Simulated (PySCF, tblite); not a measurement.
**C3H8B2ClN: geometry, infrared bands and NMR shifts**

What infrared bands and NMR shifts should C3H8B2ClN (`NBB(Cl)C1CC1`) show?

Computed with tblite 0.8.0 and PySCF 2.14.0, with density-fitted response routines of our own, on a single molecule in the gas phase. Atoms are numbered from 0 throughout.

## 1. Starting geometry

15 atoms, charge 0, multiplicity 1; geometry from: force field or distance geometry start.

Bonds of the start (Å): N0–B1 1.52, B1–B2 1.63, B2–Cl3 1.84, B2–C4 1.60, C4–C5 1.51, C5–C6 1.50, C6–C4 1.52, N0–H7 1.04, N0–H8 1.05, B1–H9 1.20, C4–H10 1.10, C5–H11 1.12, C5–H12 1.09, C6–H13 1.12, C6–H14 1.12.

## 2. Optimising the geometry with GFN2-xTB

What the job is given:

```
{"job": {"kind": "relax", "xc": "GFN2-xTB", "basis": "xTB"}, "charge": 0, "multiplicity": 1}
N      2.763600     0.365800    -0.683400
B      1.935000    -0.464000     0.278900
B      0.370900    -0.875100     0.068700
Cl    -0.100400    -2.621500     0.425600
C     -0.724400     0.228900     0.450000
C     -1.577600     0.836700    -0.642100
C     -2.140400    -0.271400     0.199800
H      2.270100     1.228800    -0.996800
H      3.603600     0.685100    -0.135300
H      2.563500    -1.138800     1.052500
H     -0.520100     0.816100     1.358500
H     -2.059200     1.826700    -0.449600
H     -1.311000     0.663100    -1.684800
H     -2.253300    -1.268400    -0.302600
H     -2.824700    -0.004000     1.038700
```

On the command line:

```console
$ OMP_NUM_THREADS=1 python probes_run.py task.json out
```

The driver reads the jobs from task.json and runs them one after another.

Output:

```text
step      E/eV     max force
  0    -555.13488    3.672
  1    -555.61843    2.440
  2    -555.96864    2.779
  3    -556.09295    1.144
  4    -556.17960    0.579
  5    -556.20723    0.676
  6    -556.26662    0.703
  7    -556.29030    0.546
  8    -556.32139    0.417
  9    -556.33811    0.347
 10    -556.35083    0.337
 11    -556.36299    0.301
 12    -556.37556    0.270
 13    -556.38585    0.358
 14    -556.39517    0.294
 15    -556.40439    0.181
 16    -556.41361    0.257
 17    -556.42280    0.286
 18    -556.43095    0.279
 19    -556.43793    0.247
 20    -556.44525    0.228
 21    -556.45363    0.214
 22    -556.46189    0.219
 23    -556.46935    0.206
 24    -556.47668    0.211
 25    -556.48450    0.211
 26    -556.49180    0.215
 27    -556.49694    0.152
 28    -556.50034    0.169
 29    -556.50337    0.151
 30    -556.50674    0.185
 31    -556.51083    0.216
 32    -556.51480    0.222
 33    -556.51874    0.138
 34    -556.52140    0.124
 35    -556.52328    0.178
 36    -556.52517    0.131
 37    -556.52701    0.099
 38    -556.52821    0.079
 39    -556.52901    0.071
 40    -556.52977    0.071
 41    -556.53060    0.072
 42    -556.53141    0.082
 43    -556.53213    0.095
 44    -556.53279    0.089
 45    -556.53343    0.063
 46    -556.53398    0.060
 47    -556.53440    0.061
 48    -556.53485    0.088
 49    -556.53558    0.109
 50    -556.53684    0.149
 51    -556.53863    0.177
 52    -556.54055    0.144
 53    -556.54219    0.096
 54    -556.54367    0.114
 55    -556.54550    0.154
 56    -556.54801    0.168
 57    -556.55064    0.151
 58    -556.55268    0.133
 59    -556.55406    0.118
 60    -556.55538    0.098
 61    -556.55633    0.067
 62    -556.55697    0.084
 63    -556.55748    0.068
 64    -556.55854    0.064
 65    -556.55923    0.073
 66    -556.55976    0.070
 67    -556.56020    0.062
 68    -556.56072    0.066
 69    -556.56146    0.071
 70    -556.56235    0.085
 71    -556.56333    0.090
 72    -556.56452    0.072
 73    -556.56613    0.123
 74    -556.56810    0.157
 75    -556.57136    0.199
 76    -556.57527    0.159
 77    -556.57893    0.136
 78    -556.58033    0.101
 79    -556.58195    0.104
 80    -556.58341    0.101
 81    -556.58467    0.083
 82    -556.58563    0.091
 83    -556.58611    0.077
 84    -556.58655    0.049
 85    -556.58702    0.087
 86    -556.58763    0.111
 87    -556.58814    0.085
 88    -556.58852    0.048
 89    -556.58882    0.040
 90    -556.58910    0.051
 91    -556.58939    0.059
 92    -556.58966    0.046
 93    -556.58989    0.032
 94    -556.59005    0.034
 95    -556.59018    0.050
 96    -556.59032    0.042
 97    -556.59052    0.030
 98    -556.59063    0.024
 99    -556.59072    0.024
100    -556.59077    0.019
101    -556.59082    0.018
102    -556.59087    0.016
103    -556.59091    0.019
104    -556.59094    0.014
105    -556.59095    0.006
```

The steps of the relaxation: (not every step is listed)

| step | energy from step 0 (eV) | largest force (eV/Å) |
| --- | --- | --- |
| 0 | 0.0000 | 3.6719 |
| 1 | -0.4836 | 2.4397 |
| 2 | -0.8338 | 2.7789 |
| 3 | -0.9581 | 1.1437 |
| 4 | -1.0447 | 0.5786 |
| 5 | -1.0724 | 0.6763 |
| 6 | -1.1317 | 0.7027 |
| 7 | -1.1554 | 0.5460 |
| 8 | -1.1865 | 0.4167 |
| 17 | -1.2879 | 0.2858 |
| 26 | -1.3569 | 0.2151 |
| 35 | -1.3884 | 0.1777 |
| 44 | -1.3979 | 0.0891 |
| 53 | -1.4073 | 0.0959 |
| 62 | -1.4221 | 0.0841 |
| 71 | -1.4284 | 0.0903 |
| 80 | -1.4485 | 0.1010 |
| 89 | -1.4539 | 0.0396 |
| 98 | -1.4558 | 0.0236 |
| 100 | -1.4559 | 0.0186 |
| 101 | -1.4559 | 0.0176 |
| 102 | -1.4560 | 0.0155 |
| 103 | -1.4560 | 0.0190 |
| 104 | -1.4561 | 0.0144 |
| 105 | -1.4561 | 0.0064 |

Distances of close pairs at the start and the end, largest changes first:

| bond | before (Å) | after (Å) | change (Å) |
| --- | --- | --- | --- |
| N0–B1 | 1.517 | 1.384 | -0.133 |
| B2–Cl3 | 1.844 | 1.733 | -0.111 |
| N0–H8 | 1.053 | 1.007 | -0.045 |
| C6–H13 | 1.122 | 1.080 | -0.042 |
| B1–B2 | 1.631 | 1.673 | +0.042 |
| B2–C4 | 1.601 | 1.559 | -0.042 |
| C5–H11 | 1.118 | 1.080 | -0.038 |
| N0–H7 | 1.042 | 1.007 | -0.036 |

The end geometry stands in the next job.

## 3. Infrared spectrum with GFN2-xTB

What the job is given:

```
{"job": {"kind": "ir", "xc": "GFN2-xTB", "basis": "xTB"}, "charge": 0, "multiplicity": 1}
N      2.936998     0.349701    -0.216552
B      2.003357    -0.436758     0.434925
B      0.432417    -0.636596    -0.104760
Cl     0.013129    -1.968756    -1.131143
C     -0.744968     0.302750     0.298798
C     -1.889418     0.583539    -0.662949
C     -2.143643    -0.246477     0.536264
H      2.752792     0.850183    -1.070476
H      3.884248     0.478957     0.100736
H      2.384661    -0.962653     1.420676
H     -0.496302     1.145020     0.937986
H     -2.276930     1.591095    -0.696151
H     -1.860971     0.091828    -1.623847
H     -2.289885    -1.307520     0.400586
H     -2.709898     0.173676     1.353995
```

Output:

```text
mode    cm-1     km/mol
  1      43.1      3.57
  2      52.9      1.29
  3     135.6      2.22
  4     138.9      2.33
  5     172.5      0.94
  6     231.5      1.90
  7     383.7      0.24
  8     485.9      3.88
  9     544.2      6.04
 10     565.3     15.15
 11     649.4    186.15
 12     796.5     18.22
 13     825.4     48.31
 14     853.3     27.73
 15     865.2      7.77
 16     882.5     11.82
 17     908.2      0.98
 18     923.0      4.22
 19    1018.1    125.14
 20    1061.6      9.88
 21    1070.3      0.11
 22    1092.0     31.24
 23    1097.2     33.22
 24    1118.1      0.07
 25    1165.5      0.21
 26    1262.4      8.23
 27    1345.4     65.30
 28    1358.5     49.91
 29    1434.8      1.08
 30    1479.9      0.28
 31    1553.6     61.65
 32    2544.0    147.50
 33    3017.3     39.56
 34    3080.1     24.18
 35    3082.7     19.08
 36    3088.6     11.20
 37    3104.6     83.06
 38    3468.4      0.26
 39    3500.6      1.77
```

The strongest bands and the atoms that carry them (share of the mass-weighted mode):

| cm⁻¹ | km/mol | atoms |
| --- | --- | --- |
| 649 | 186.2 | H7 39 %, H8 36 %, N0 22 % |
| 825 | 48.3 | H9 43 %, H7 17 % |
| 1018 | 125.1 | C4 26 %, C5 19 %, C6 19 %, B2 17 % |
| 1345 | 65.3 | C4 32 %, H10 14 % |
| 1358 | 49.9 | B1 51 %, N0 18 % |
| 1554 | 61.6 | H7 41 %, H8 40 %, N0 16 % |
| 2544 | 147.5 | H9 92 % |
| 3105 | 83.1 | H13 31 %, H12 25 %, H14 19 %, H11 14 % |

## 4. Shielding tensors: PBE0/pcSseg-1

The job, as its differences from that of step 3:

```diff
@@ -1,2 +1,2 @@
-{"job": {"kind": "ir", "xc": "GFN2-xTB", "basis": "xTB"}, "charge": 0, "multiplicity": 1}
+{"job": {"kind": "nmr", "xc": "PBE0", "basis": "pcSseg-1"}, "charge": 0, "multiplicity": 1}
 N      2.936998     0.349701    -0.216552
```

With the program's defaults for keys left out, this is: GIAO PBE0/pcSseg-1 NMR shielding, non-relativistic, gas phase.

Output:

```text
coarse grid: 13080 points
cycle   1  E = -683.2749712532  dE =  8.588e-01  |g| = 4.206e-01  |ddm| = 3.428e+00
cycle   2  E = -683.2757370799  dE = -7.658e-04  |g| = 4.518e-01  |ddm| = 7.541e-01
cycle   3  E = -683.3220052994  dE = -4.627e-02  |g| = 7.182e-02  |ddm| = 3.575e-01
cycle   4  E = -683.3231949480  dE = -1.190e-03  |g| = 2.242e-02  |ddm| = 8.259e-02
cycle   5  E = -683.3233034811  dE = -1.085e-04  |g| = 6.746e-03  |ddm| = 2.027e-02
cycle   6  E = -683.3233129467  dE = -9.466e-06  |g| = 2.229e-03  |ddm| = 7.255e-03
final grid: 121760 points
cycle   7  E = -683.3575255562  dE = -4.002e-05  |g| = 9.379e-03  |ddm| = 3.025e-02
cycle   8  E = -683.3575136081  dE =  1.195e-05  |g| = 1.170e-02  |ddm| = 1.832e-02
cycle   9  E = -683.3575478679  dE = -3.426e-05  |g| = 8.906e-04  |ddm| = 1.022e-02
cycle  10  E = -683.3575480377  dE = -1.698e-07  |g| = 2.228e-04  |ddm| = 1.105e-03
cycle  11  E = -683.3575480479  dE = -1.018e-08  |g| = 8.237e-05  |ddm| = 2.071e-04
cycle  12  E = -683.3575480493  dE = -1.423e-09  |g| = 2.186e-05  |ddm| = 7.175e-05
cycle  13  E = -683.3575480494  dE = -1.012e-10  |g| = 4.523e-06  |ddm| = 1.964e-05
converged SCF energy = -683.3575480494

GIAO shielding tensors (ppm)
atom      isotropic    diamagn.    paramagn.     s11        s22        s33       span
  0 N      146.375     314.172    -167.797     40.970    173.643    224.510    183.540
  1 B       56.567     195.057    -138.491      6.215     39.012    124.472    118.257
  2 B       14.734     191.759    -177.026    -87.199     17.492    113.907    201.106
  3 Cl     714.454    1150.122    -435.668    359.824    646.599   1136.940    777.115
  4 C      170.775     250.883     -80.108    116.715    181.499    214.112     97.397
  5 C      172.830     252.388     -79.558    146.591    172.875    199.025     52.433
  6 C      172.323     253.606     -81.283    145.350    172.538    199.082     53.732
  7 H       27.506      31.925      -4.419     23.306     26.182     33.029      9.723
  8 H       26.961      27.228      -0.268     23.075     23.329     34.478     11.403
  9 H       26.107      29.162      -3.055     23.927     27.099     27.296      3.369
 10 H       30.594      33.390      -2.796     24.174     28.462     39.145     14.971
 11 H       30.794      30.705       0.090     24.979     26.425     40.979     15.999
 12 H       30.712      31.802      -1.090     24.464     29.720     37.953     13.489
 13 H       30.733      31.628      -0.895     24.322     29.783     38.093     13.771
 14 H       30.742      30.592       0.149     24.839     26.420     40.966     16.127
```

It took 39 s on 1 thread of Arm Neoverse N1, shared host; peak memory 0.74 GiB.

The references, computed at this level on geometries of the same kind, shield at (ppm): 1H TMS 31.72, 13C TMS 186.9, 15N NH3 267.7, 11B BF3·OEt2 100.1, 35Cl HCl 950. Their shielding less the atom's gives the shift. The references are single molecules in the gas phase, so shifts against H2O, NH3, PH3, H3PO4 or CFCl3 are not on the usual liquid scales and can be off by tens of ppm. Atoms listed in one row are averaged.

| atoms | environment | σ (ppm) | δ (ppm) | δ scaled to CDCl3 |
| --- | --- | --- | --- | --- |
| C4 | three-membered-ring carbon | 170.8 | 16.1 | 13.8 |
| C5, C6 | three-membered-ring carbon | 172.6 | 14.3 | 12.1 |
| H9 | hydrogen on a boron bonded to B, N | 26.11 | 5.61 | – |
| H7, H8 | hydrogen on a nitrogen bonded to B | 27.23 | 4.48 | – |
| H10 | hydrogen on a three-membered-ring carbon | 30.59 | 1.12 | 1.16 |
| H12, H13 | hydrogen on a three-membered-ring carbon | 30.72 | 0.99 | 1.04 |
| H11, H14 | hydrogen on a three-membered-ring carbon | 30.77 | 0.95 | 1.00 |
| N0 | nitrogen bonded to B, 2 H | 146.4 | 121.4 | – |
| B2 | boron bonded to C, B, Cl | 14.7 | 85.3 | – |
| B1 | boron bonded to B, N, H | 56.6 | 43.5 | – |
| Cl3 | chlorine bonded to B | 714 | 235 | – |

The scaled column applies a straight-line fit of computed shieldings to shifts measured in CDCl3, with any fitted terms for Cl, Br or S neighbours (root-mean-square error 0.16 ppm for H, 1.9 ppm for C).

Charges from the same density, by scheme (e):

| atoms | Mulliken | IAO | Hirshfeld | ESP fit |
| --- | --- | --- | --- | --- |
| N0 | -0.44 | -0.50 | -0.22 | -0.81 |
| B1 | 0.21 | -0.02 | 0.05 | 0.14 |
| B2 | 0.24 | 0.09 | 0.11 | 0.15 |
| Cl3 | -0.23 | -0.07 | -0.06 | -0.14 |
| C4 | -0.46 | -0.27 | -0.12 | -0.16 |
| C5, C6 | -0.20 | -0.27 | -0.08 | -0.28 |

Mayer bond orders: N0–B1 1.39, B1–B2 1.00, B2–Cl3 1.11, B2–C4 0.99, C4–C5 0.92, C5–C6 1.00, C6–C4 0.93.

Ring of atoms C4, C5, C6: NICS(0) -44.5, NICS(1) -8.3, NICS(1)zz -25.9 ppm (means of both faces).

In rings of three or four atoms NICS is ruled by the nearby σ bonds, so it says little on aromaticity.

## 5. Outcome

| quantity | value |
| --- | --- |
| strongest single infrared mode (GFN2-xTB) | 649 cm⁻¹, 186 km/mol |
| zero-point energy (GFN2-xTB) | 72.1 kcal/mol |
| 13C shifts against TMS (PBE0/pcSseg-1, means over atoms taken as alike) | 16.1, 14.3 ppm |
| 1H shifts against TMS (PBE0/pcSseg-1, means over atoms taken as alike) | 5.61, 4.48, 1.12, 0.99, 0.95 ppm |
| 15N shifts against NH3 (PBE0/pcSseg-1) | 121.4 ppm |
| 11B shifts against BF3·OEt2 (PBE0/pcSseg-1) | 85.3, 43.5 ppm |
| 35Cl shifts against HCl (PBE0/pcSseg-1) | 235 ppm |

Over 105 steps the energy fell by 1.456 eV; of the close pairs, N0–B1 changed most, 1.517 to 1.384 Å. No mode is imaginary among the 39: a minimum at this level. The strongest single mode, at 649 cm⁻¹, moves mainly H7 and H8. Unscaled tight-binding wavenumbers are off by several per cent, some by more. Its intensities can rank the bands wrongly. At PBE0/pcSseg-1: The widest tensor belongs to Cl3: span 777 ppm, with a paramagnetic part of -436 ppm.
